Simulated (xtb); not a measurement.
**GFN1-xTB run of ZnHSCl (SMILES [SH][Zn][Cl])**

Aim: the vertical singlet–triplet gap of ZnHSCl at GFN1-xTB, from 2 runs. 

The results are computed with xtb 6.7.1 later snapshot.

14 further runs of the same task are left out: 14 set aside as unsound or not needed.

## 1. The molecule

The species is ZnHSCl (4 atoms), meant as a singlet with charge 0. SMILES: `[SH][Zn][Cl]`. The shape comes from GFN2-xTB, which is rough for such elements, and wasn't checked as a minimum.

Bond lengths: S1–Zn2 2.264 Å, Zn2–Cl3 2.109 Å, S1–H4 1.321 Å. Angles: S1–Zn2–Cl3 150.8°, Zn2–S1–H4 97.6°.

## 2. Energy and forces at GFN1-xTB

.CHRG reads:

```
0
```

.UHF reads:

```
0
```

start.xyz reads:

```xyz
4

S     -0.56310000     1.19799000    -0.80592000
Zn     0.20762000    -0.61498000     0.30953000
Cl     0.33332000    -2.70508000     0.56151000
H      0.02216000     2.12206000    -0.06512000
```

Run with:

```
$ xtb start.xyz --grad --gfn 1 | tee start.out
```

Log:

```text
* xtb version 6.7.1
[...]
          :  # basis functions                  26          :
[...]
          :  # electrons                        16          :
[...]
          :  Hamiltonian                  GFN1-xTB          :
[...]
          :  net charge                          0          :
          :  unpaired electrons                  0          :
[...]
   *** convergence criteria satisfied after 9 iterations ***
[...]
         ::                     SUMMARY                     ::
         :::::::::::::::::::::::::::::::::::::::::::::::::::::
         :: total energy              -9.344656272937 Eh    ::
         :: gradient norm              0.035275814566 Eh/a0 ::
         :: HOMO-LUMO gap              3.758078140129 eV    ::
         ::.................................................::
         :: SCC energy                -9.363315228451 Eh    ::
         :: -> electrostatic           0.015118273811 Eh    ::
         :: repulsion energy           0.019898368814 Eh    ::
         :: dispersion energy         -0.001239413300 Eh    ::
         :: halogen bond corr.         0.000000000000 Eh    ::
         :: add. restraining           0.000000000000 Eh    ::
         :: total charge               0.000000000000 e     ::
         :::::::::::::::::::::::::::::::::::::::::::::::::::::
[...]
         8        2.0000           -0.4170903             -11.3496 (HOMO)
         9                         -0.2789834              -7.5915 (LUMO)
[...]
     #   Z sym  total        # sym  WBO       # sym  WBO       # sym  WBO
 ---------------------------------------------------------------------------
     1  16      2.226 --     2      1.079     4      0.950     3      0.198
     2  30      2.044 --     1      1.079     3      0.935
     3  17      1.135 --     2      0.935     1      0.198
     4   1      0.982 --     1      0.950
 ---------------------------------------------------------------------------
[...]
          | TOTAL ENERGY               -9.344656272937 Eh   |
          | GRADIENT NORM               0.035275814566 Eh/α |
          | HOMO-LUMO GAP               3.758078140129 eV   |
           -------------------------------------------------
[...]
```

Standard error:

```text
normal termination of xtb
```

It took 0.018 s on 1 thread of Arm Neoverse V2, shared host.

## 3. The triplet at the same level

.CHRG is that of step 2.

.UHF reads:

```
2
```

mol.coord reads:

```
$coord
     -1.064104780777      2.263873000040     -1.522968078358  s
      0.392344937995     -1.162143772122      0.584926927355  zn
      0.629883511860     -5.111860345203      1.061100116239  cl
      0.041876330922      4.010112220023     -0.123058965236  h
$end
```

Run with:

```
$ xtb --grad --gfn 1 --json -- mol.coord > run.log 2> xtb.err
```

Log:

```text
* xtb version 6.7.1
[...]
          :  # basis functions                  26          :
[...]
          :  # electrons                        16          :
[...]
          :  Hamiltonian                  GFN1-xTB          :
[...]
          :  net charge                          0          :
          :  unpaired electrons                  2          :
[...]
   *** convergence criteria satisfied after 13 iterations ***
[...]
         ::                     SUMMARY                     ::
         :::::::::::::::::::::::::::::::::::::::::::::::::::::
         :: total energy              -9.185866912823 Eh    ::
         :: gradient norm              0.093924728688 Eh/a0 ::
         :: HOMO-LUMO gap              2.699254776844 eV    ::
         ::.................................................::
         :: SCC energy                -9.204525868336 Eh    ::
         :: -> electrostatic           0.006124975608 Eh    ::
         :: repulsion energy           0.019898368813 Eh    ::
         :: dispersion energy         -0.001239413300 Eh    ::
         :: halogen bond corr.         0.000000000000 Eh    ::
         :: add. restraining           0.000000000000 Eh    ::
         :: total charge               0.000000000201 e     ::
         :::::::::::::::::::::::::::::::::::::::::::::::::::::
[...]
         9        1.0000           -0.2701335              -7.3507 (HOMO)
        10                         -0.1709377              -4.6515 (LUMO)
[...]
     #   Z sym  total        # sym  WBO       # sym  WBO       # sym  WBO
 ---------------------------------------------------------------------------
     1  16      1.830 --     4      0.966     2      0.550     3      0.315
     2  30      1.390 --     3      0.785     1      0.550
     3  17      1.108 --     2      0.785     1      0.315
     4   1      1.029 --     1      0.966
 ---------------------------------------------------------------------------
[...]
          | TOTAL ENERGY               -9.185866912823 Eh   |
          | GRADIENT NORM               0.093924728688 Eh/α |
          | HOMO-LUMO GAP               2.699254776844 eV   |
           -------------------------------------------------
[...]
```

Standard error:

```text
normal termination of xtb
```

Wall time 0.018 s (1 thread of Arm Neoverse V2, shared host).

## 4. Summary of results

Level: GFN1-xTB.

| quantity | value |
| --- | --- |
| singlet: total energy | -9.34466 Eh |
| singlet: dipole moment | 3.82 D |
| singlet: HOMO energy | -11.35 eV |
| singlet: LUMO energy | -7.59 eV |
| singlet: HOMO–LUMO gap | 3.76 eV |
| singlet: dispersion energy | -3.25 kJ/mol |
| singlet: largest force on an atom | 1.305 eV/Å |
| triplet: total energy | -9.18587 Eh |
| triplet: dipole moment | 3.90 D |
| triplet: HOMO energy (partly filled) | -7.35 eV |
| triplet: LUMO energy | -4.65 eV |
| triplet: dispersion energy | -3.25 kJ/mol |
| triplet: largest force on an atom | 3.006 eV/Å |
| vertical energy of the triplet above the singlet | 4.321 eV |

The method runs without spin polarisation, so open shells lack the exchange term that lowers high spin: such gaps come out too high and can have the wrong sign. The largest force (singlet) is 1.31 eV/Å: the shape isn't a stationary point for this species at this level. At this shape the triplet lies 4.32 eV (417 kJ/mol) above the singlet. Mulliken charges (singlet) run from -0.34 on Cl3 to +0.45 on Zn2.
